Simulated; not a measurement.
# Te3F2: one candidate structure, part 4 of 4

Where does Te3F2 go from the start given, anti-corundum type (R-3c, No. 167)?

DFT PBE, scalar-relativistic, plane waves, PAW.

**5. Relaxation repeated from the new cell**

Contents of input.yaml:

```yaml
crystal:
  lattice:
    - [3.3113902139, 1.9118320314, 6.3154294425]
    - [-3.3113902139, 1.9118320314, 6.3154294425]
    - [0.0, -3.8236640628, 6.3154294425]
  atoms:
    - { symbol: Te, position: [0.4954652432, 0.0045347568, 0.25] }
    - { symbol: Te, position: [0.25, 0.4954652432, 0.0045347568] }
    - { symbol: Te, position: [0.0045347568, 0.25, 0.4954652432] }
    - { symbol: Te, position: [0.5045347568, 0.9954652432, 0.75] }
    - { symbol: Te, position: [0.75, 0.5045347568, 0.9954652432] }
    - { symbol: Te, position: [0.9954652432, 0.75, 0.5045347568] }
    - { symbol: F, position: [0.4172678204, 0.4172678204, 0.4172678204] }
    - { symbol: F, position: [0.0827321796, 0.0827321796, 0.0827321796] }
    - { symbol: F, position: [0.5827321796, 0.5827321796, 0.5827321796] }
    - { symbol: F, position: [0.9172678204, 0.9172678204, 0.9172678204] }
basis:
  ecutwfc: 420
kpoints:
  mp_grid: { grid: [6, 6, 6] }
hamiltonian:
  xc: pbe
scf:
  occupations: { method: gaussian, width: 0.1 }
output:
  forces: true
  stress: true
  eigenvalues: true
relax:
  adjacent_minimum: "off"
  f_tol: 0.01
  max_steps: 80
  cell: { stress_tol: 0.05 }
```

The run is started by

```
$ dft run input.yaml --threads 1 --pin off --max-ram 2560MiB --backend cpu --events-out ev --progress --plain --runs-dir out
```

Log (excerpt; [...] marks lines left out):

```text
Warning: RAYON_NUM_THREADS=1 ignored (pool sized by the plan → 1); use --threads N
[...]
Pseudopotentials: kind: paw
Pseudopotential: Te, paw, valence charge 16, recommended cutoff 420 eV (normal), Te.paw
Pseudopotential: F, paw, valence charge 7, recommended cutoff 420 eV (normal), F.paw
Functional definition: PBE
[...]
Crystal: 10 atoms, lattice volume = 239.891 Å³
[...]
    - { symbol: Te, position: [0.5045347567999999, 0.9954652431999998, 0.7499999999999999] }
    - { symbol: Te, position: [0.7499999999999999, 0.5045347567999999, 0.9954652431999998] }
    - { symbol: Te, position: [0.9954652431999998, 0.7499999999999999, 0.5045347568] }
    - { symbol: F, position: [0.4172678204, 0.4172678204, 0.4172678204] }
    - { symbol: F, position: [0.0827321796, 0.0827321796, 0.0827321796] }
    - { symbol: F, position: [0.5827321796, 0.5827321796, 0.5827321796] }
    - { symbol: F, position: [0.9172678204, 0.9172678204, 0.9172678204] }
```

Wall time 38 s (1 thread of Intel Xeon 6975P-C (Granite Rapids), shared host); peak memory 0.77 GiB.

Relaxation path:

| step | E - E(step 1) (eV/cell) | largest force component (eV/Å) | pressure (GPa) | volume (Å³) |
| --- | --- | --- | --- | --- |
| 1 | 0.0000 | 0.0081 | -0.01 | 239.89 |
| 2 | 0.0000 | 0.0080 | -0.01 | 239.89 |

Step 1 is the start. Step 2 repeats the geometry before it on a plane-wave basis chosen anew for that cell, so its energy need not be comparable with the rows above.

Lengths and angles in the start's conventional setting:

|  | before | after | change |
| --- | --- | --- | --- |
| a (Å) | 6.623 | 6.623 | 0.0 % |
| b (Å) | 6.623 | 6.623 | 0.0 % |
| c (Å) | 18.946 | 18.946 | 0.0 % |
| volume (Å³/atom) | 23.99 | 23.99 | 0.0 % |
| shortest distance (Å) | 2.549 | 2.549 | 0.0 % |
| space group (0.01 Å) | R-3c | R-3c | same |

Forces and stress were held to the start's 12 operations: a distortion of lower symmetry was not tested.

**6. Changed: occupations.method methfessel_paxton, occupations.width 0.2, mixing.algorithm broyden, mixing.beta 0.9, mixing.ndim 16**

Edit input.yaml of step 5 so:

```diff
@@ -23,11 +23,7 @@
 scf:
-  occupations: { method: gaussian, width: 0.1 }
+  occupations: { method: methfessel_paxton, width: 0.2 }
+  mixing: { algorithm: broyden, beta: 0.9, ndim: 16 }
 output:
   forces: true
+  eigenvalues: true
   stress: true
-  eigenvalues: true
-relax:
-  adjacent_minimum: "off"
-  f_tol: 0.01
-  max_steps: 80
-  cell: { stress_tol: 0.05 }
```

The run is started by

```
$ dft run input.yaml --threads 1 --pin off --max-ram 2560MiB --backend cpu --events-out ev --progress --plain --runs-dir out
```

Log (excerpt; [...] marks lines left out):

```text
Warning: RAYON_NUM_THREADS=1 ignored (pool sized by the plan → 1); use --threads N
[...]
[... 4 set-up lines as earlier in the session ...]
[...]
Crystal: 10 atoms, lattice volume = 239.891 Å³
[...]
  atom   5  Te     0.00094136    -0.00163049     0.00000000
  atom   6  Te     0.00094136     0.00163049    -0.00000000
  atom   7  F     -0.00000000     0.00000000     0.00815601
  atom   8  F     -0.00000000    -0.00000000    -0.00815601
[...]
--- Stress (GPa, compression-positive) ---
       -0.016515       0.000000       0.000000
        0.000000      -0.016515      -0.000000
       -0.000000      -0.000000      -0.044040
  P = ⅓ Tr σ = -0.0257 GPa (-0.257 kbar)
--- Band table (eV; the first three rows and the last of 32) ---
[...]
```

Run time: 17 s. Hardware: 1 thread of Intel Xeon 6975P-C (Granite Rapids), shared host; peak memory 0.74 GiB.

| run | ending | energy change | pressure (GPa) | gap (eV) | force (eV/Å) | cycles | time |
| --- | --- | --- | --- | --- | --- | --- | --- |
| step 5 | converged | 0 | 0.0 | 0.00 | 0.01 | - | 38 s |
| variant | converged | 0.0 meV/atom (σ→0) | 0.0 | 0.00 | 0.01 | 7 | 17 s |

Changing the smearing and mixing hardly moves the energy: 0.0 meV/atom.

**7. Results**

This closing draws on all 4 parts. Changes of volume or cell count from the first structure of part 1.

Formation energies count from the elements, computed with the same settings in runs not shown here.

| quantity | value |
| --- | --- |
| cell (conventional) | a = 6.623 Å, b = 6.623 Å, c = 18.946 Å, α = 90.00°, β = 90.00°, γ = 120.00° |
| space group | R-3c (No. 167) |
| volume | 23.99 Å³/atom |
| gap on the mesh | none (metal) |
| formation energy from the elements | -0.692 eV/atom |

What this shows: The space group stayed R-3c, and from the first guess the volume went from 24.41 to 23.99 Å³/atom. With -0.69 eV/atom it lies under the elements, which doesn't yet make it stable against other compounds of them. These runs have no spin-orbit coupling; with Te it would split and shift bands.
